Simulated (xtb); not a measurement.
**doublet C3H7NSi−, step by step**

We compute a geometry optimisation (doublet C3H7NSi−, GFN2-xTB), then the harmonic vibrations (doublet C3H7NSi−, GFN2-xTB) of C3H7NSi. 

Program for the calculation: xtb 6.7.1.

2 further runs of the same task are left out: 2 that didn't finish.

**1. The molecule**

C3H7NSi− has 12 atoms, charge -1, and is taken as a doublet. As SMILES of the parent species, `C[SiH2]C1=NC1`. The shape comes from a force field and isn't a relaxed structure. This is one conformer, not always the lowest. That shape belongs to the parent species and isn't relaxed for this state. The run starts from this shape.

Bond lengths: C1–Si2 1.800 Å, Si2–C3 1.735 Å, C3–N4 1.219 Å, C3–C5 1.438 Å, N4–C5 1.456 Å, C1–H6 1.133 Å, C1–H7 1.137 Å, C1–H8 1.042 Å, Si2–H9 1.477 Å, Si2–H10 1.511 Å, C5–H11 1.041 Å, C5–H12 1.102 Å. Some angles: C1–Si2–C3 113.7°, Si2–C3–N4 147.8°, Si2–C3–C5 146.3°, N4–C3–C5 65.8°, C3–N4–C5 64.3°, C3–C5–N4 49.8°, C1–Si2–H9 108.8°, C1–Si2–H10 106.5°, C3–Si2–H9 112.4°, C3–Si2–H10 112.2°.

**2. A geometry optimisation at GFN2-xTB (run 1)**

File .CHRG:

```
-1
```

File .UHF:

```
1
```

File coord:

```
$coord
     -2.809077884256      1.826420299451      1.785791187771  c
      0.305757686964      1.473419459371      0.465250571883  si
      0.824298535562     -1.454333225512     -0.918595869181  c
      0.015684726834     -3.561377854470     -1.383279523226  n
      2.610089723333     -3.081576391427     -2.163736412697  c
     -4.336921456016      1.722296389984      0.288939124455  h
     -3.073450569091      3.799861291397      2.592704242987  h
     -3.228408111311      0.558792015052      3.233510371847  h
      0.779700999021      3.584243540578     -1.298997738068  h
      2.148240658475      2.010101678764      2.580798968401  h
      2.885422819691     -2.888446381490     -4.101083635663  h
      4.024171782391     -4.094091649002     -1.016672655049  h
$end
```

Started as:

```bash
xtb coord -o vtight > out.txt 2> xtb.err
```

Standard output:

```text
* xtb version 6.7.1
[...]
          :  # basis functions                  33          :
[...]
          :  # electrons                        29          :
[...]
          :  Hamiltonian                  GFN2-xTB          :
[...]
          :  net charge                         -1          :
          :  unpaired electrons                  1          :
[...]
   *** convergence criteria satisfied after 13 iterations ***
[...]
   *** GEOMETRY OPTIMIZATION CONVERGED AFTER 55 ITERATIONS ***
[...]
   *** convergence criteria satisfied after 3 iterations ***
[...]
         ::                     SUMMARY                     ::
         :::::::::::::::::::::::::::::::::::::::::::::::::::::
         :: total energy             -14.713087683570 Eh    ::
         :: gradient norm              0.000024681514 Eh/a0 ::
         :: HOMO-LUMO gap              2.622442789341 eV    ::
         ::.................................................::
         :: SCC energy               -14.898118596460 Eh    ::
         :: -> isotropic ES            0.125638778505 Eh    ::
         :: -> anisotropic ES          0.013060985340 Eh    ::
         :: -> anisotropic XC          0.003149281994 Eh    ::
         :: -> dispersion             -0.008445740325 Eh    ::
         :: repulsion energy           0.185030912890 Eh    ::
         :: add. restraining           0.000000000000 Eh    ::
         :: total charge              -1.000000000000 e     ::
         :::::::::::::::::::::::::::::::::::::::::::::::::::::
[...]
        15        1.0000           -0.0651034              -1.7716 (HOMO)
        16                          0.0312696               0.8509 (LUMO)
[...]
     #   Z          covCN         q      C6AA      α(0)
     1   6 c        3.648    -0.169    24.167     7.063
     2  14 si       3.564     0.336   102.926    19.524
     3   6 c        2.772    -0.094    30.332     9.020
     4   7 n        1.818    -0.435    32.376     8.431
     5   6 c        3.735     0.026    20.225     6.418
     6   1 h        0.925    -0.037     3.777     3.039
     7   1 h        0.925    -0.053     4.166     3.192
     8   1 h        0.925    -0.041     3.872     3.077
     9   1 h        0.907    -0.201    10.925     5.171
    10   1 h        0.897    -0.174     9.048     4.707
    11   1 h        0.924    -0.072     4.670     3.380
    12   1 h        0.923    -0.087     5.113     3.536
[...]
     #   Z sym  total        # sym  WBO       # sym  WBO       # sym  WBO
 ---------------------------------------------------------------------------
     1   6 c    3.931 --     7 h    1.011     8 h    1.009     6 h    1.009
                             2 si   0.807
     2  14 si   3.919 --     3 c    1.243     9 h    0.862    10 h    0.861
                             1 c    0.807     4 n    0.159
     3   6 c    3.784 --     4 n    1.463     2 si   1.243     5 c    0.969
     4   7 n    2.656 --     3 c    1.463     5 c    0.985     2 si   0.159
     5   6 c    3.906 --     4 n    0.985     3 c    0.969    11 h    0.964
                            12 h    0.964
     6   1 h    0.999 --     1 c    1.009
     7   1 h    0.997 --     1 c    1.011
     8   1 h    0.998 --     1 c    1.009
     9   1 h    0.959 --     2 si   0.862
    10   1 h    0.969 --     2 si   0.861
[...]
molecular dipole:
                 x           y           z       tot (Debye)
 q only:       -0.219       1.144       0.233
   full:       -0.358       1.552       0.312       4.124
molecular quadrupole (traceless):
[...]
          | TOTAL ENERGY              -14.713087683570 Eh   |
          | GRADIENT NORM               0.000024681514 Eh/α |
          | HOMO-LUMO GAP               2.622442789341 eV   |
           -------------------------------------------------
[...]
```

Standard error:

```text
normal termination of xtb
```

Run time: 0.22 s. Hardware: 1 thread of Intel Xeon 6975P-C (Granite Rapids), shared host.

Step by step:

```csv
step,energy from the first frame kept (eV)
0,0.0000
3,-0.9337
6,-0.9557
9,-0.9977
12,-1.0084
15,-1.0182
18,-1.0207
21,-1.0211
24,-1.0213
27,-1.0214
30,-1.0214
33,-1.0215
36,-1.0215
39,-1.0216
42,-1.0216
45,-1.0216
48,-1.0216
51,-1.0216
54,-1.0216
```

After the run. Bond lengths: C1–Si2 1.910 Å, Si2–C3 1.811 Å, C3–N4 1.345 Å, C3–C5 1.473 Å, N4–C5 1.449 Å, C1–H6 1.086 Å, C1–H7 1.089 Å, C1–H8 1.087 Å, Si2–H9 1.498 Å, Si2–H10 1.520 Å, C5–H11 1.097 Å, C5–H12 1.099 Å. Some angles: C1–Si2–C3 109.4°, Si2–C3–N4 144.6°, Si2–C3–C5 134.6°, N4–C3–C5 61.7°, C3–N4–C5 63.5°, C3–C5–N4 54.8°, C1–Si2–H9 107.9°, C1–Si2–H10 100.5°, C3–Si2–H9 105.7°, C3–Si2–H10 131.5°.

**3. Anion: vibrational wavenumbers at GFN2-xTB (run 2)**

File mol.coord:

```
$coord
     -2.886386580015      1.960458573471      1.871906007271  c
      0.450699680723      1.340004794972      0.644850142767  si
      0.502119128574     -1.625221158962     -1.061478061464  c
      0.499586895567     -4.155772309710     -0.820462391529  n
      2.466281565249     -3.081538596905     -2.393583801235  c
     -4.301394604873      1.505299139093      0.455858633043  h
     -3.125814880005      3.941590750744      2.376973108599  h
     -3.304885327574      0.842194241962      3.543463250808  h
      1.058983622979      3.334194979767     -1.268818811857  h
      2.008816665000      2.285113521681      2.864824804933  h
      2.355090080076     -3.323895972388     -4.449605824828  h
      4.422412665894     -3.127118791031     -1.699317320308  h
$end
```

Started as:

```bash
xtb mol.coord --hess --chrg -1 --uhf 1 --gfn2 -P 1 > run.log 2> xtb.err
```

Standard output, cut to the lines that bear on the results:

```text
* xtb version 6.7.1
[...]
          :  # basis functions                  33          :
[...]
          :  # electrons                        29          :
[...]
          :  Hamiltonian                  GFN2-xTB          :
[...]
          :  net charge                         -1          :
          :  unpaired electrons                  1          :
[...]
   *** convergence criteria satisfied after 13 iterations ***
[...]
         ::                     SUMMARY                     ::
         :::::::::::::::::::::::::::::::::::::::::::::::::::::
         :: total energy             -14.713087683246 Eh    ::
         :: gradient norm              0.000027885254 Eh/a0 ::
         :: HOMO-LUMO gap              2.622445554940 eV    ::
         ::.................................................::
         :: SCC energy               -14.898120598765 Eh    ::
         :: -> isotropic ES            0.125640628771 Eh    ::
         :: -> anisotropic ES          0.013061033457 Eh    ::
         :: -> anisotropic XC          0.003149677396 Eh    ::
         :: -> dispersion             -0.008445746974 Eh    ::
         :: repulsion energy           0.185032915519 Eh    ::
         :: add. restraining           0.000000000000 Eh    ::
         :: total charge              -1.000000000000 e     ::
         :::::::::::::::::::::::::::::::::::::::::::::::::::::
[...]
        15        1.0000           -0.0651026              -1.7715 (HOMO)
        16                          0.0312695               0.8509 (LUMO)
[...]
molecular dipole:
                 x           y           z       tot (Debye)
 q only:       -0.219       1.144       0.232
   full:       -0.358       1.552       0.312       4.124
molecular quadrupole (traceless):
[...]
          | TOTAL ENERGY              -14.713087683300 Eh   |
          | TOTAL ENTHALPY            -14.619681641427 Eh   |
          | TOTAL FREE ENERGY         -14.658961798223 Eh   |
          | GRADIENT NORM               0.000027393839 Eh/α |
[...]
```

Standard error:

```text
normal termination of xtb
```

It also wrote vibspectrum:

```text
$vibrational spectrum
#  mode     symmetry     wave number   IR intensity    selection rules
#                         cm**(-1)      (km*mol⁻¹)        IR
     1                      -0.00         0.00000          -
     2                      -0.00         0.00000          -
     3                      -0.00         0.00000          -
     4                      -0.00         0.00000          -
     5                       0.00         0.00000          -
     6                       0.00         0.00000          -
     7        a             68.85         1.04220         YES
     8        a             94.56         3.40908         YES
     9        a            132.50         3.22466         YES
    10        a            230.81         0.27573         YES
    11        a            275.70         5.03753         YES
    12        a            465.13        85.30462         YES
    13        a            578.73        22.32238         YES
    14        a            610.03        22.53671         YES
    15        a            699.54        35.06768         YES
    16        a            750.43       222.47007         YES
    17        a            808.36        68.29857         YES
    18        a            846.30       147.25820         YES
    19        a            911.64       351.54017         YES
    20        a            963.17         3.11388         YES
    21        a            980.20         4.76843         YES
    22        a           1030.42        43.56678         YES
    23        a           1055.28        31.55907         YES
    24        a           1082.67        18.30018         YES
    25        a           1376.78         0.66142         YES
    26        a           1480.85        62.12043         YES
    27        a           1537.97         4.90416         YES
    28        a           1538.74         3.98431         YES
    29        a           1596.66        86.51846         YES
    30        a           1718.94       652.97086         YES
    31        a           1931.04       504.83193         YES
    32        a           2779.32       265.43160         YES
    33        a           2857.27       292.72188         YES
    34        a           2986.58       133.93944         YES
    35        a           3014.13       102.60190         YES
    36        a           3026.86        46.64748         YES
$end
```

Wall time 0.28 s (1 thread of Intel Xeon 6975P-C (Granite Rapids), shared host).

**4. Outcome**

```
                                       quantity          value
       run 1, GFN2-xTB: total energy at the end   -14.71309 Eh
   run 1, GFN2-xTB: HOMO energy (partly filled)       -1.77 eV
                   run 1, GFN2-xTB: LUMO energy        0.85 eV
             run 1, GFN2-xTB: dispersion energy  -22.17 kJ/mol
run 1, GFN2-xTB: mean polarisability (D4 model)     76.6 bohr³
                            anion: total energy   -14.71309 Eh
             anion: HOMO energy (partly filled)       -1.77 eV
                             anion: LUMO energy        0.85 eV
                       anion: dispersion energy  -22.17 kJ/mol
          anion: mean polarisability (D4 model)     76.6 bohr³
              anion: lowest harmonic wavenumber        69 cm⁻¹
             anion: highest harmonic wavenumber      3027 cm⁻¹
                       anion: zero-point energy   223.9 kJ/mol
```

In words: The optimisation (run 1, GFN2-xTB) took 55 steps and changed the energy by -1.022 eV. Mulliken charges (run 1, GFN2-xTB) run from -0.44 on N4 to +0.34 on Si2. All 30 modes (anion) are real, so the shape is a minimum at this level.
